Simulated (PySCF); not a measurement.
**C6H7N (3-methylenecyclobutanecarbonitrile): levels of theory compared**

Wanted: a comparison of 6 runs (B3LYP/6-31G*, CAM-B3LYP/6-31G*, M06-2X/6-31G*, M06-L/6-31G*, PBE0/6-31G*, wB97X/6-31G*) of C6H7N (3-methylenecyclobutanecarbonitrile). The job is set up through a Python script.

The calculation is run with PySCF 2.14.0.

1 further run of the same task is left out (set aside as unsound or not needed).

### 1 The structure to begin with

The species is C6H7N (14 atoms), meant as a singlet with charge 0. SMILES: `C=C1CC(C#N)C1`. The coordinates come from a GFN2-xTB relaxation.

Bond lengths: C1–C2 1.315 Å, C2–C3 1.506 Å, C3–C4 1.550 Å, C4–C5 1.434 Å, C5–N6 1.144 Å, C2–C7 1.506 Å, C4–C7 1.550 Å, C1–H8 1.077 Å, C1–H9 1.077 Å, C3–H10 1.090 Å, C3–H11 1.089 Å, C4–H12 1.092 Å, C7–H13 1.090 Å, C7–H14 1.089 Å. Some angles: C1–C2–C3 133.6°, C1–C2–C7 133.6°, C3–C2–C7 92.9°, C2–C3–C4 88.8°, C3–C4–C5 114.7°, C3–C4–C7 89.5°, C5–C4–C7 114.6°, C4–C5–N6 178.3°, C2–C7–C4 88.8°, C2–C1–H8 121.6°.

### 2 A single-point energy at B3LYP/6-31G(d) (spherical functions) (run 1)

calc.py reads:

```python
# C=C1CC(C#N)C1
from pyscf import gto, dft

mol = gto.M(
    atom=[
    ('C', (-0.541660, -1.501700, 1.562780)),
    ('C', (-0.294760, -0.595930, 0.641350)),
    ('C', (0.091640, 0.858310, 0.692870)),
    ('C', (0.009230, 0.900550, -0.854160)),
    ('C', (1.234040, 1.255000, -1.509750)),
    ('N', (2.226930, 1.512520, -2.016350)),
    ('C', (-0.312030, -0.615770, -0.864010)),
    ('H', (-0.817350, -2.509890, 1.303540)),
    ('H', (-0.477280, -1.271140, 2.612650)),
    ('H', (1.090960, 1.040290, 1.088920)),
    ('H', (-0.612820, 1.511020, 1.206650)),
    ('H', (-0.799480, 1.526490, -1.236950)),
    ('H', (0.469320, -1.231260, -1.310400)),
    ('H', (-1.266760, -0.878480, -1.317140)),
],
    max_memory=1860,
    verbose=4,
    basis='6-31g*',
    charge=0,
    spin=0,
)

calc0 = dft.RKS(mol)
calc0.xc = 'b3lyp'
calc0.conv_tol = 1e-10
calc0.grids.level = 5
calc0.kernel()
if not calc0.converged:
    calc0 = calc0.newton().run(calc0.mo_coeff, calc0.mo_occ)

e_final = calc0.e_tot
print('E = %.10f Eh' % e_final)
```

The run is started by

```
OMP_NUM_THREADS=1 python calc.py
```

Log:

```text
PySCF version 2.14.0

[... 84 lines left out ...]
converged SCF energy = -287.526363207427
E = -287.5263632074 Eh
```

Wall time 61 s (1 thread of Intel Xeon at 2.70GHz, shared host); peak memory 0.62 GiB.

### 3 A single-point energy at CAM-B3LYP/6-31G(d) (spherical functions) (run 2)

geometry.xyz reads:

```xyz
14

C     -0.541660    -1.501700     1.562780
C     -0.294760    -0.595930     0.641350
C      0.091640     0.858310     0.692870
C      0.009230     0.900550    -0.854160
C      1.234040     1.255000    -1.509750
N      2.226930     1.512520    -2.016350
C     -0.312030    -0.615770    -0.864010
H     -0.817350    -2.509890     1.303540
H     -0.477280    -1.271140     2.612650
H      1.090960     1.040290     1.088920
H     -0.612820     1.511020     1.206650
H     -0.799480     1.526490    -1.236950
H      0.469320    -1.231260    -1.310400
H     -1.266760    -0.878480    -1.317140
```

job.py reads:

```python
from pyscf import gto, dft

mol = gto.M(
    atom='geometry.xyz',
    spin=0,
    max_memory=1860,
    basis='6-31g*',
    verbose=3,
)

myscf = dft.RKS(mol, xc='cam-b3lyp')
myscf.conv_tol = 1e-10
myscf.grids.level = 5
myscf.kernel()
if not myscf.converged:
    myscf = myscf.newton().run(myscf.mo_coeff, myscf.mo_occ)

etot = myscf.e_tot
print('E = %.10f Eh' % etot)
```

The run is started by

```
OMP_NUM_THREADS=1 python job.py
```

Log:

```text
converged SCF energy = -287.361762740165
E = -287.3617627402 Eh
```

Wall time 81 s (1 thread of Intel Xeon at 2.70GHz, shared host); peak memory 0.62 GiB.

### 4 A single-point energy at M06-2X/6-31G(d) (spherical functions) (run 3)

input.xyz reads:

```xyz
14

C     -0.541660    -1.501700     1.562780
C     -0.294760    -0.595930     0.641350
C      0.091640     0.858310     0.692870
C      0.009230     0.900550    -0.854160
C      1.234040     1.255000    -1.509750
N      2.226930     1.512520    -2.016350
C     -0.312030    -0.615770    -0.864010
H     -0.817350    -2.509890     1.303540
H     -0.477280    -1.271140     2.612650
H      1.090960     1.040290     1.088920
H     -0.612820     1.511020     1.206650
H     -0.799480     1.526490    -1.236950
H      0.469320    -1.231260    -1.310400
H     -1.266760    -0.878480    -1.317140
```

job.py reads:

```python
from pyscf import gto, dft

system = gto.M(
    atom='input.xyz',
    basis='6-31g*',
    charge=0,
    verbose=3,
    max_memory=1860,
)

calc0 = dft.RKS(system, xc='m06-2x')
calc0.grids.level = 5
calc0.conv_tol = 1e-10
calc0.kernel()
if not calc0.converged:
    calc0 = calc0.newton().run(calc0.mo_coeff, calc0.mo_occ)

e_tot = calc0.e_tot
print(f'total energy: {e_tot:.8f} hartree')
```

The run is started by

```
OMP_NUM_THREADS=1 python job.py
```

Log:

```text
converged SCF energy = -287.398853841562
total energy: -287.39885384 hartree
```

Wall time 76 s (1 thread of Intel Xeon at 2.70GHz, shared host); peak memory 0.68 GiB.

Runs 4 to 5 aren't shown in full; the table further down has their settings and results.

### 5 A single-point energy at wB97X/6-31G(d) (spherical functions) (run 6)

input.py reads:

```python
from pyscf import gto, dft

mol = gto.Mole()
mol.atom = '''
C     -0.541660    -1.501700     1.562780
C     -0.294760    -0.595930     0.641350
C      0.091640     0.858310     0.692870
C      0.009230     0.900550    -0.854160
C      1.234040     1.255000    -1.509750
N      2.226930     1.512520    -2.016350
C     -0.312030    -0.615770    -0.864010
H     -0.817350    -2.509890     1.303540
H     -0.477280    -1.271140     2.612650
H      1.090960     1.040290     1.088920
H     -0.612820     1.511020     1.206650
H     -0.799480     1.526490    -1.236950
H      0.469320    -1.231260    -1.310400
H     -1.266760    -0.878480    -1.317140
'''
mol.max_memory = 1860
mol.verbose = 3
mol.spin = 0
mol.basis = '6-31g*'
mol.build()

mf = dft.RKS(mol, xc='wb97x')
mf.grids.level = 5
mf.conv_tol = 1e-10
mf.kernel()
if not mf.converged:
    mf = mf.newton().run(mf.mo_coeff, mf.mo_occ)

energy = mf.e_tot
print('E = %.10f Eh' % energy)
```

The run is started by

```
OMP_NUM_THREADS=1 python input.py
```

Log:

```text
converged SCF energy = -287.453908192723
E = -287.4539081927 Eh
```

Wall time 74 s (1 thread of Intel Xeon at 2.70GHz, shared host); peak memory 0.62 GiB.

### 6 Overview of the runs

```
run                                   level  energy (Eh)  dipole moment (D)  HOMO energy (eV)  LUMO energy (eV)  wall time
  1      B3LYP/6-31G* (spherical functions)  -287.526363               3.81             -7.10             -0.04       61 s
  2  CAM-B3LYP/6-31G* (spherical functions)  -287.361763               3.82             -8.67              1.39       81 s
  3     M06-2X/6-31G* (spherical functions)  -287.398854               3.81             -8.62              1.06       76 s
  4      M06-L/6-31G* (spherical functions)  -287.489669               3.87             -6.41             -0.70    1.8 min
  5       PBE0/6-31G* (spherical functions)  -287.183534               3.85             -7.37              0.13       52 s
  6      wB97X/6-31G* (spherical functions)  -287.453908               3.85             -9.75              2.41       74 s
```

### 7 Summary of results

| quantity | value |
| --- | --- |
| run 6: total energy | -287.45391 Eh |
| run 6: dipole moment | 3.85 D |
| run 6: HOMO energy | -9.75 eV |
| run 6: LUMO energy | 2.41 eV |
| run 6: HOMO–LUMO gap | 12.16 eV |

What this shows: The dipole moment (its size) runs from 3.81 D (M06-2X/6-31G*) to 3.87 D (M06-L/6-31G*). The HOMO–LUMO gap runs from 5.71 eV (M06-L/6-31G*) to 12.16 eV (wB97X/6-31G*). Totals of different functionals can't be ranked against each other. All runs together took 7.5 min, the longest 1.8 min.
